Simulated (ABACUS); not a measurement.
# NiMoIrPdW (Cm) in ABACUS: reference runs

Aim: a first look at NiMoIrPdW with PBE, on the cell as given.

Everything below comes from runs of ABACUS 3.10.1. Logs are shortened: lines on timing, memory, paths and dates and some standing lists are left out, and cuts for length are marked.

## 1. The structure

The structure is monoclinic, space group Cm (No. 8). Conventional cell: a = 4.689 Å, b = 2.863 Å, c = 11.144 Å, α = 90.00°, β = 101.20°, γ = 90.00°. Ni (site symmetry m) has 3 Ir at 2.59 to 2.61 Å and 3 Pd at 2.67 to 2.68 Å and 6 Ni at 2.75 to 2.86 Å as nearest neighbours. Around Mo (site symmetry m) lie 3 Ir at 2.68 Å and 6 Mo at 2.75 to 2.86 Å and 2 W at 2.78 Å. Pd (site symmetry m) is surrounded by 3 Ni at 2.67 to 2.68 Å and 3 W at 2.74 to 2.75 Å and 6 Pd at 2.75 to 2.86 Å. Around Ir (site symmetry m) lie 3 Ni at 2.59 to 2.61 Å and 3 Mo at 2.68 Å and 6 Ir at 2.75 to 2.86 Å. Around W (site symmetry m) lie 3 Pd at 2.74 to 2.75 Å and 6 W at 2.75 to 2.86 Å and 2 Mo at 2.78 Å.

The cell was built by a generator and needn't be a form met in nature.

## 2. Single point, PBE, collinear spin, ferromagnetic start

Input file INPUT:

```
INPUT_PARAMETERS
suffix              NiMoIrPdW
calculation         scf
basis_type          pw
pseudo_dir          ./
symmetry            1
dft_functional      pbe
ecutwfc             98
pseudo_rcut         7
nspin               2
nbands              52
ks_solver           dav
smearing_method     fd
smearing_sigma      0.00367493
scf_thr             1e-08
scf_nmax            100
mixing_type         broyden
mixing_beta         0.4
cal_force           1
cal_stress          1
kpar                4
```

Input file STRU:

```
ATOMIC_SPECIES
Ni 58.6934 Ni.upf
Mo 95.9500 Mo.upf
Pd 106.4200 Pd.upf
Ir 192.2170 Ir.upf
W 183.8400 W.upf

LATTICE_CONSTANT
1.8897261246

LATTICE_VECTORS
2.3446000000 -1.4313800000 0.0090600000
2.3446000000 1.4313800000 0.0090600000
-2.2060000000 0.0000000000 10.9237400000

ATOMIC_POSITIONS
Direct

Ni
0.0
1
0.4983800000 0.4983800000 0.2952500000 1 1 1 mag 1

Mo
0.0
1
0.3177300000 0.3177300000 0.9120700000 1 1 1 mag 1

Pd
0.0
1
0.2473300000 0.2473300000 0.4906100000 1 1 1 mag 0

Ir
0.0
1
0.7498200000 0.7498200000 0.1080200000 1 1 1 mag 0.6

W
0.0
1
0.6867300000 0.6867300000 0.6940600000 1 1 1 mag 0
```

Input file KPT:

```
K_POINTS
0
Gamma
11 11 3 0 0 0
```

Potentials or basis: PseudoDojo NC SR 0.4.1 PBE standard, plane waves.

Command:

```console
$ OMP_NUM_THREADS=1 mpirun -np 4 abacus > log
```

running log:

```text
ABACUS v3.10.1

               Atomic-orbital Based Ab-initio Computation at UStc

 ------------------------------------------------------------------------------------

 READING GENERAL INFORMATION
                           global_out_dir = OUT.NiMoIrPdW/
                           global_in_card = INPUT
                               pseudo_dir = ./
                              orbital_dir =
                                    DSIZE = 4
                                    GSIZE = 1

 READING UNITCELL INFORMATION
                                    ntype = 5
                  lattice constant (Bohr) = 1.88973
              lattice constant (Angstrom) = 1

 READING ATOM TYPE 1
                               atom label = Ni
                      L=0, number of zeta = 1
                      L=1, number of zeta = 1
                      L=2, number of zeta = 1
             number of atom for this type = 1
               magnetization of element 1 = 1

 READING ATOM TYPE 2
                               atom label = Mo
                      L=0, number of zeta = 1
                      L=1, number of zeta = 1
                      L=2, number of zeta = 1
             number of atom for this type = 1
               magnetization of element 2 = 1

 READING ATOM TYPE 3
                               atom label = Pd
                      L=0, number of zeta = 1
                      L=1, number of zeta = 1
                      L=2, number of zeta = 1
             number of atom for this type = 1
               magnetization of element 3 = 0

 READING ATOM TYPE 4
                               atom label = Ir
                      L=0, number of zeta = 1
                      L=1, number of zeta = 1
                      L=2, number of zeta = 1
             number of atom for this type = 1
               magnetization of element 4 = 0.6

 READING ATOM TYPE 5
                               atom label = W
                      L=0, number of zeta = 1
                      L=1, number of zeta = 1
                      L=2, number of zeta = 1
             number of atom for this type = 1
               magnetization of element 5 = 0

                        TOTAL ATOM NUMBER = 5
DIRECT COORDINATES
    atom                   x                   y                   z     mag                  vx                  vy                  vz
taud_Ni1            0.4983800000        0.4983800000        0.2952500000  1.0000        0.0000000000        0.0000000000        0.0000000000
taud_Mo1            0.3177300000        0.3177300000        0.9120700000  1.0000        0.0000000000        0.0000000000        0.0000000000
taud_Pd1            0.2473300000        0.2473300000        0.4906100000  0.0000        0.0000000000        0.0000000000        0.0000000000
taud_Ir1            0.7498200000        0.7498200000        0.1080200000  0.6000        0.0000000000        0.0000000000        0.0000000000
taud_W1            0.6867300000        0.6867300000        0.6940600000  0.0000        0.0000000000        0.0000000000        0.0000000000

                          Volume (Bohr^3) = 495.177
                             Volume (A^3) = 73.3776

 Lattice vectors: (Cartesian coordinate: in unit of a_0)
              +2.3446            -1.43138            +0.00906
              +2.3446            +1.43138            +0.00906
               -2.206                  +0            +10.9237
 Reciprocal vectors: (Cartesian coordinate: in unit of 2 pi/a_0)
             +0.21309           -0.349313          +0.0430325
             +0.21309           +0.349313          +0.0430325
         -0.000353467                  -0          +0.0914724
 The esolver type has been set to : ksdft_pw

                PAO radial cut off (Bohr) = 7

 Read in pseudopotential file is Ni.upf
                     pseudopotential type = NC
          exchange-correlation functional = PBE
                 nonlocal core correction = 1
                        valence electrons = 18
                                     lmax = 2
                           number of zeta = 4
                     number of projectors = 6
                           L of projector = 0
[... 5 lines left out ...]
                PAO radial cut off (Bohr) = 7

 Read in pseudopotential file is Mo.upf
                     pseudopotential type = NC
          exchange-correlation functional = PBE
                 nonlocal core correction = 1
                        valence electrons = 14
                                     lmax = 2
                           number of zeta = 4
                     number of projectors = 6
                           L of projector = 0
[... 5 lines left out ...]
                PAO radial cut off (Bohr) = 7

 Read in pseudopotential file is Pd.upf
                     pseudopotential type = NC
          exchange-correlation functional = PBE
                 nonlocal core correction = 1
                        valence electrons = 18
                                     lmax = 2
                           number of zeta = 3
[... 7 lines left out ...]
                PAO radial cut off (Bohr) = 7

[... 145 lines left out ...]
                       right hand lattice = 1
(for reciprocal lattice: )
                             BRAVAIS TYPE = 13
                     BRAVAIS LATTICE NAME = 13. Monoclinic A (base-center)
                                    ibrav = 13
                       right hand lattice = 1
(for k-lattice: )
                             BRAVAIS TYPE = 13
                     BRAVAIS LATTICE NAME = 13. Monoclinic A (base-center)
                                    ibrav = 13
                       right hand lattice = 1
                        ROTATION MATRICES = 4
                               nkstot_ibz = 102
K-POINTS REDUCTION ACCORDING TO SYMMETRY
     IBZ    DIRECT_X    DIRECT_Y    DIRECT_Z  WEIGHT  ibz2bz
       1  0.00000000  0.00000000  0.00000000  0.0028       0
       2  0.09090909  0.00000000  0.00000000  0.0110       1
       3  0.18181818  0.00000000  0.00000000  0.0110       2
       4  0.27272727  0.00000000  0.00000000  0.0110       3
       5  0.36363636  0.00000000  0.00000000  0.0110       4
       6  0.45454545  0.00000000  0.00000000  0.0110       5
[... 22 lines left out ...]
      29 -0.27272727  0.36363636  0.00000000  0.0110      40
      30 -0.27272727  0.27272727  0.00000000  0.0055      41
[... 72 further k points ...]

                               nkstot now = 102
[... K-POINTS DIRECT COORDINATES: 102 rows ...]

           k-point number in this process = 26
       minimum distributed K point number = 25
[... stars of the k points ...]
                             nks(nspin=2) = 52
                          nkstot(nspin=2) = 204

[... K-POINTS CARTESIAN COORDINATES: 52 rows ...]

[... K-POINTS DIRECT COORDINATES: 52 rows ...]

 SETUP PLANE WAVES FOR WAVE FUNCTIONS
     energy cutoff for wavefunc (unit:Ry) = 98
              fft grid for wave functions = [ 36, 36, 135 ]
                    number of plane waves = 10123
                         number of sticks = 211

 PARALLEL PW FOR WAVE FUNCTIONS
     PROC   COLUMNS(POT)             PW
        1            211          10123
 --------------- sum -------------------
        1            211          10123

 SETUP NONLOCAL PSEUDOPOTENTIALS IN PLANE WAVE BASIS
 Ni non-local projectors:
 projector 1 L=0
 projector 2 L=0
 projector 3 L=1
 projector 4 L=1
 projector 5 L=2
 projector 6 L=2
 Mo non-local projectors:
 projector 1 L=0
 projector 2 L=0
 projector 3 L=1
 projector 4 L=1
 projector 5 L=2
 projector 6 L=2
 Pd non-local projectors:
 projector 1 L=0
 projector 2 L=0
[... 7 lines left out ...]
 projector 3 L=1
 projector 4 L=1
 projector 5 L=2
 projector 6 L=2
 projector 7 L=3
 projector 8 L=3
 W non-local projectors:
 projector 1 L=0
 projector 2 L=0
 projector 3 L=1
 projector 4 L=1
 projector 5 L=2
 projector 6 L=2
 projector 7 L=3
 projector 8 L=3
      TOTAL NUMBER OF NONLOCAL PROJECTORS = 118

 Init Non-Local PseudoPotential table :
 Init Non-Local-Pseudopotential done.

                                     npwx = 8139

 Make real space PAO into reciprocal space.
       max mesh points in Pseudopotential = 701
     dq(describe PAO in reciprocal space) = 0.01
                                    max q = 1192

 number of pseudo atomic orbitals for Ni is 4
WARNING: norm of atomic wavefunction # 3 of atomic type Ni is 0.999992, renormalized
WARNING: norm of atomic wavefunction # 4 of atomic type Ni is 0.997662, renormalized

 number of pseudo atomic orbitals for Mo is 4
WARNING: norm of atomic wavefunction # 3 of atomic type Mo is 0.999021, renormalized
WARNING: norm of atomic wavefunction # 4 of atomic type Mo is 0.988409, renormalized
[... 8 lines left out ...]
 number of pseudo atomic orbitals for W is 4
WARNING: norm of atomic wavefunction # 3 of atomic type W is 0.999307, renormalized
WARNING: norm of atomic wavefunction # 4 of atomic type W is 0.996227, renormalized

 -------------------------------------------
 SELF-CONSISTENT
 -------------------------------------------
                                 init_chg = atomic

 PW ALGORITHM --------------- ION=   1  ELEC=   1--------------------------------

          total magnetism (Bohr mag/cell) = 0.584479
       absolute magnetism (Bohr mag/cell) = 0.62172
                        nelec for spin up = 40.7922
                      nelec for spin down = 40.2078
[... 321 lines left out ...]
 Density error is 4.90320296312e-09
                          Error Threshold = 4.14308067288e-11
----------------------------------------------------------
     Energy           Rydberg                 eV
----------------------------------------------------------
 E_KohnSham     -1129.1286380184     -15362.5832520294
 E_KS(sigma->0) -1129.1273012502     -15362.5650643647
 E_Harris       -1129.1273317135     -15362.5654788401
 E_band         -49.0274025385       -667.0520326632
 E_one_elec     -423.9542213566      -5768.1931016036
 E_Hartree      264.8433518820       3603.3786630142
 E_xc           -182.6515112042      -2485.1013006877
 E_Ewald        -787.3635838031      -10712.6311374230
 E_entropy(-TS) -0.0026735364        -0.0363753293
 E_descf        0.0000000000         0.0000000000
 E_exx          0.0000000000         0.0000000000
 E_Fermi        1.5451188575         21.0224205498
----------------------------------------------------------

 charge density convergence is achieved
 final etot is -15362.583252 eV
 EFERMI = 21.02242055 eV

 STATE ENERGY(eV) AND OCCUPATIONS    NSPIN == 2
SPIN UP :
 1/26 kpoint (Cartesian) = 0.0000 0.0000 0.0000 (8133 pws)
       1       -81.7649     0.00275482
       2       -71.6421     0.00275482
       3       -63.7256     0.00275482
       4       -53.0683     0.00275482
       5       -42.2131     0.00275482
       6       -42.0980     0.00275482
[... 314 lines left out ...]
      51        27.8782    3.11403e-62
      52        29.8142    4.76073e-79

[... levels at 46 further k points ...]

------------------------------------------------------------------------------------------
 TOTAL-FORCE (eV/Angstrom)
------------------------------------------------------------------------------------------
                       Ni1        -0.0098319414         0.0000000000        -0.0081288376
                       Mo1         0.0175252498         0.0000000000        -0.0694788099
                       Pd1         0.0005641345         0.0000000000        -0.0259327484
                       Ir1         0.0001290350         0.0000000000         0.0359970226
                        W1        -0.0083864779         0.0000000000         0.0675433734
------------------------------------------------------------------------------------------

----------------------------------------------------------------
 TOTAL-STRESS (KBAR)
----------------------------------------------------------------
        -1.8936102860        -0.0000000000         1.0626421885
         0.0000000000        -5.8806745052        -0.0000000000
         1.0626421885        -0.0000000000         5.5574000438
----------------------------------------------------------------
 TOTAL-PRESSURE: -0.738962 KBAR

 --------------------------------------------
 !FINAL_ETOT_IS -15362.5832520293897687 eV
 --------------------------------------------
```

Wall time 20 min (4 MPI ranks of AMD EPYC 7R43 (Zen 3), shared host); peak memory 2.3 GiB.

What came out:

| Quantity | Value |
| --- | --- |
| Free energy | -15362.5833 eV |
| Pressure | -0.1 GPa |
| Largest force | 0.072 eV/Å |
| Band gap on the k mesh | none (metal or under the smearing width) |
| Net moment | 0.00 μB per cell |
| Absolute moment | 0.00 μB per cell |

Forces in eV/Å, atoms in the order of the input:
```
Ni  -0.010  0.000 -0.008
Mo   0.018  0.000 -0.069
Pd   0.001  0.000 -0.026
Ir   0.000  0.000  0.036
W   -0.008  0.000  0.068
```

Stress tensor (GPa, compression positive):
```
-0.19  0.00  0.11
 0.00 -0.59  0.00
 0.11  0.00  0.56
```

Levels at points of the mesh, in eV from the Fermi level:
Spin up:
| k point | band 36 | band 37 | band 38 | band 39 | band 40 | band 41 | band 42 | band 43 | band 44 | band 45 |
| --- | --- | --- | --- | --- | --- | --- | --- | --- | --- | --- |
| (0.00, 0.00, 0.00) | -1.64 | -1.30 | -0.89 | -0.88 | -0.80 | -0.76 | -0.56 | -0.22 | 0.00 | 0.48 |
Spin down:
```csv
k point,band 38,band 39,band 40,band 41,band 42,band 43
"(0.00, 0.00, 0.00)",-0.89,-0.88,-0.80,-0.76,-0.56,-0.22
```

Caveat: this set's palladium file may shift the pressure by some GPa. Spin-orbit coupling is left out, which matters for the levels of Ir, W.
